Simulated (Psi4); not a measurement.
# SnH2ClO2 (SMILES [OH][Sn]([OH])[Cl]): U-revPBE/def2-SVP (core potential)

Aim: the energy change on altering one bond length of SnH2ClO2 at U-revPBE/def2-SVP (core potential), from 2 runs. 

The calculation is run with Psi4 1.11.

2 further runs of the same task are left out: 2 that didn't finish.

## 1. The molecule

SnH2ClO2 has 6 atoms, charge 0, and is taken as a doublet. SMILES: `[OH][Sn]([OH])[Cl]`. Geometry: relaxed at PBE0-D4/def2-TZVP. This is one conformer, not always the lowest.

Bond lengths: O1–Sn2 1.969 Å, Sn2–O3 1.960 Å, Sn2–Cl4 2.349 Å, O1–H5 0.962 Å, O3–H6 0.964 Å. Angles: O1–Sn2–O3 101.9°, O1–Sn2–Cl4 109.1°, O3–Sn2–Cl4 108.0°, Sn2–O1–H5 114.3°, Sn2–O3–H6 110.7°.

## 2. The energy at U-revPBE/def2-SVP (core potential)

job.py

```python
import psi4

psi4.set_memory('1600 MB')
psi4.set_num_threads(1)
psi4.set_output_file('output.dat', False)

geom = psi4.geometry("""
0 2
O     -0.84546347     2.64656144    -0.29914365
Sn     0.70260017    -0.60131085    -1.24665232
O      2.37444088    -1.60229878     1.90427702
Cl    -2.50993424    -3.54720491    -2.09117093
H     -2.23497909     3.14903961    -1.35776822
H      2.59289322    -0.16591795     3.00315276
units bohr
symmetry c1
no_reorient
no_com
""")

psi4.set_options({
    'reference': 'uks',
    'puream': True,
    'e_convergence': 1e-09,
    'd_convergence': 1e-08,
    'scf_type': 'pk',
    'dft_radial_points': 99,
    'dft_spherical_points': 590,
    'maxiter': 100,
})

energy_value, wavefunction = psi4.energy("revpbe/def2-SVP", return_wfn=True)
psi4.oeprop(wavefunction, "LOWDIN_CHARGES", "MAYER_INDICES", "MULLIKEN_CHARGES", title="REVPBE")
print(f'revpbe/def2-SVP energy: {energy_value:.10f} Eh')
```

Command:

```console
$ python job.py
```

output.dat:

```text
[...]
    !!!  WARNING: ECP capability is in beta. Please check occupations closely.  !!!
[...]
  Running in c1 symmetry.
[...]
  Nuclear repulsion =  256.603148435302217
[...]
  Multiplicity = 2
[...]
  Nalpha       = 29
  Nbeta        = 28
[...]
    Number of basis functions: 82
[...]
   @UKS iter   1:  -825.35529791785279   -1.06324e+00   1.32937e-02 ADIIS/DIIS
[...]
   @UKS iter  15:  -825.84263164685615    1.13687e-13   4.06638e-09 DIIS
[...]
   @S^2 Observed:                7.519402373E-01
[...]
    Orbital Energies [Eh]
    ---------------------
    Alpha Occupied:
       1A   -100.640772     2A    -18.779356     3A    -18.777120
       4A     -9.163506     5A     -6.987253     6A     -6.978937
       7A     -6.978667     8A     -4.925495     9A     -3.307838
      10A     -3.305976    11A     -3.305179    12A     -0.989330
      13A     -0.981302    14A     -0.971060    15A     -0.968392
      16A     -0.967961    17A     -0.884642    18A     -0.862853
      19A     -0.723883    20A     -0.486221    21A     -0.431104
      22A     -0.376577    23A     -0.316445    24A     -0.304757
      25A     -0.296355    26A     -0.274519    27A     -0.268008
      28A     -0.260891    29A     -0.207646
    Alpha Virtual:
[...]
  @UKS Final Energy:  -825.84263164685615
   => Energetics <=
    Nuclear Repulsion Energy =            256.6031484353022165
    One-Electron Energy =               -1732.1734839043979264
    Two-Electron Energy =                 713.9511294354849724
    DFT Exchange-Correlation Energy =     -64.2234256132454249
    Empirical Dispersion Energy =           0.0000000000000000
    VV10 Nonlocal Energy =                  0.0000000000000000
    Total Energy =                       -825.8426316468561481
[...]
 Multipole Moments:
 ------------------------------------------------------------------------------------
     Multipole            Electronic (a.u.)      Nuclear  (a.u.)        Total (a.u.)
 ------------------------------------------------------------------------------------
 L = 1.  Multiply by 2.5417464519 to convert [e a0] to [Debye]
 Dipole X            :         14.8389784          -14.6219449            0.2170334
 Dipole Y            :         63.0276204          -62.1940992            0.8335211
 Dipole Z            :         48.1409474          -48.4898053           -0.3488580
 Magnitude           :                                                    0.9292808
[...]
  Mulliken Charges: (a.u.)
   Center  Symbol    Alpha    Beta     Spin     Total
       1     O     4.28440  4.12598  0.15842 -0.41038
       2    SN    10.90430 10.38157  0.52273  0.71414
       3     O     4.27505  4.12354  0.15151 -0.39859
       4    CL     8.71363  8.55025  0.16339 -0.26388
       5     H     0.41068  0.41155 -0.00086  0.17777
       6     H     0.41193  0.40712  0.00481  0.18095
   Total alpha = 29.00000, Total beta = 28.00000, Total charge =  0.00000
  Lowdin Charges: (a.u.)
   Center  Symbol    Alpha    Beta     Spin     Total
[...]
```

Standard output:

```text
revpbe/def2-SVP energy: -825.8426316469 Eh
```

Wall time 14 s (1 thread of Intel Xeon 6975P-C (Granite Rapids), shared host); peak memory 0.86 GiB.

## 3. The distorted shape: energy and forces at U-revPBE/def2-SVP (core potential)

input.json

```json
{
 "schema_name": "qcschema_input",
 "schema_version": 1,
 "molecule": {
  "schema_name": "qcschema_molecule",
  "schema_version": 2,
  "symbols": ["O", "Sn", "O", "Cl", "H", "H"],
  "geometry": [-1.09627548, 2.7967323, -0.77185297, 0.45178816, -0.45113999, -1.71936165, 2.37444088, -1.60229878, 1.90427702, -2.76074625, -3.39703404, -2.56388025, -2.4857911, 3.29921048, -1.83047754, 2.59289322, -0.16591795, 3.00315276],
  "molecular_charge": 0,
  "molecular_multiplicity": 2,
  "fix_symmetry": "c1",
  "fix_com": true,
  "fix_orientation": true
 },
 "driver": "gradient",
 "model": {
  "method": "revpbe",
  "basis": "def2-SVP"
 },
 "keywords": {
  "reference": "uks",
  "puream": true,
  "e_convergence": 1e-09,
  "d_convergence": 1e-08,
  "scf_type": "pk",
  "dft_radial_points": 99,
  "dft_spherical_points": 590,
  "maxiter": 100,
  "scf_properties": ["QUADRUPOLE", "WIBERG_LOWDIN_INDICES", "MAYER_INDICES"]
 }
}
```

Command:

```console
$ psi4 --qcschema input.json -n 1 --memory 1600MB
```

stdout (excerpt; [...] marks lines left out):

```text
[...]
  Running in c1 symmetry.
[...]
  Nuclear repulsion =  247.566917387140307
[...]
  Multiplicity = 2
[...]
  Nalpha       = 29
  Nbeta        = 28
[...]
    Number of basis functions: 82
[...]
   @UKS iter   1:  -825.33273705908346   -1.13651e+00   1.32694e-02 DIIS/ADIIS
[...]
   @UKS iter  16:  -825.83488652838957   -4.54747e-13   3.49045e-09 DIIS
[...]
   @S^2 Observed:                7.537322303E-01
[...]
  @UKS Final Energy:  -825.83488652838957
   => Energetics <=
    Nuclear Repulsion Energy =            247.5669173871403075
    One-Electron Energy =               -1714.1344304240346901
    Two-Electron Energy =                 704.8929914975249176
    DFT Exchange-Correlation Energy =     -64.1603649890201808
    Empirical Dispersion Energy =           0.0000000000000000
    VV10 Nonlocal Energy =                  0.0000000000000000
    Total Energy =                       -825.8348865283895748
[...]
 Multipole Moments:
 ------------------------------------------------------------------------------------
     Multipole            Electronic (a.u.)      Nuclear  (a.u.)        Total (a.u.)
 ------------------------------------------------------------------------------------
 L = 1.  Multiply by 2.5417464519 to convert [e a0] to [Debye]
 Dipole X            :         26.7126267          -26.6609214            0.0517053
 Dipole Y            :         55.8603751          -54.9858978            0.8744773
 Dipole Z            :         70.6227014          -71.1798529           -0.5571515
 Magnitude           :                                                    1.0381723
 L = 2.  Multiply by 1.3450342976 to convert [e a0^2] to [Debye ang]
 Quadrupole XX       :       -237.1055751          201.6802815          -35.4252936
 Quadrupole XY       :        -92.3859946           91.3521215           -1.0338731
[...]
  -Total Gradient:
     Atom            X                  Y                   Z
    ------   -----------------  -----------------  -----------------
       1       -0.001208914777    -0.018286033203    -0.015296139607
       2       -0.043060056718     0.017366576928    -0.028939404276
       3        0.017309554124     0.010312527114     0.038149116853
       4        0.014084712397     0.012160325928     0.003389414108
       5        0.013074552636    -0.004056265826     0.008757320416
       6       -0.000183331361    -0.017517427699    -0.006067371451
[...]
```

The result, in JSON:

```text
{
 "driver": "gradient",
 "model": {
  "method": "revpbe",
  "basis": "def2-SVP"
 },
 "success": true,
 "return_result": [-0.0012089147767643527, -0.018286033203387342, -0.015296139606563564, -0.043060056717980105, 0.017366576927502406, -0.028939404276071307, 0.017309554124115598, 0.01031252711350733, 0.038149116852613185, 0.014084712397342228, 0.012160325928366647, 0.003389414107698295, 0.013074552636285874, -0.004056265825810132, 0.00875732041613353, -0.00018333136116628623, -0.017517427698629462, -0.006067371450742681],
 "properties": {
  "calcinfo_nbasis": 82,
  "calcinfo_nmo": 82,
  "calcinfo_nalpha": 29,
  "calcinfo_nbeta": 28,
  "calcinfo_natom": 6,
  "nuclear_repulsion_energy": 247.5669173871403,
  "return_energy": -825.8348865283896,
  "return_gradient": [-0.0012089147767643527, -0.018286033203387342, -0.015296139606563564, -0.043060056717980105, 0.017366576927502406, -0.028939404276071307, 0.017309554124115598, 0.01031252711350733, 0.038149116852613185, 0.014084712397342228, 0.012160325928366647, 0.003389414107698295, 0.013074552636285874, -0.004056265825810132, 0.00875732041613353, -0.00018333136116628623, -0.017517427698629462, -0.006067371450742681],
  "scf_one_electron_energy": -1714.1344304240347,
  "scf_two_electron_energy": 704.8929914975249,
  "scf_xc_energy": -64.16036498902018,
  "scf_dipole_moment": [0.05170526751519233, 0.8744773329640907, -0.5571514850314117],
  "scf_total_energy": -825.8348865283896,
  "scf_total_gradient": [-0.0012089147767643527, -0.018286033203387342, -0.015296139606563564, -0.043060056717980105, 0.017366576927502406, -0.028939404276071307, 0.017309554124115598, 0.01031252711350733, 0.038149116852613185, 0.014084712397342228, 0.012160325928366647, 0.003389414107698295, 0.013074552636285874, -0.004056265825810132, 0.00875732041613353, -0.00018333136116628623, -0.017517427698629462, -0.006067371450742681],
  "scf_iterations": 16
 }
}
```

Wall time 18 s (1 thread of Intel Xeon 6975P-C (Granite Rapids), shared host); peak memory 0.86 GiB.

## 4. What came out

Level: U-revPBE/def2-SVP (core potential).

```
                                                          quantity          value
                                         first shape: total energy  -825.84263 Eh
                                        first shape: dipole moment         2.36 D
                   first shape: HOMO energy (highest over α and β)       -5.65 eV
                    first shape: LUMO energy (lowest over α and β)       -4.76 eV
                                                 first shape: ⟨S²⟩          0.752
                                     distorted shape: total energy  -825.83489 Eh
                                    distorted shape: dipole moment         2.64 D
               distorted shape: HOMO energy (highest over α and β)       -5.93 eV
                distorted shape: LUMO energy (lowest over α and β)       -5.08 eV
                                             distorted shape: ⟨S²⟩          0.754
                         distorted shape: largest force on an atom     2.813 eV/Å
energy change with the Sn2–O3 bond stretched from 1.960 to 2.255 Å       0.211 eV
```

In words: With the Sn2–O3 bond stretched from 1.960 to 2.255 Å the energy rises by 0.21 eV (4.9 kcal/mol). The first shape isn't relaxed at this level, so the change isn't measured from a minimum. Mulliken charges (first shape) run from -0.41 on O1 to +0.71 on Sn2.
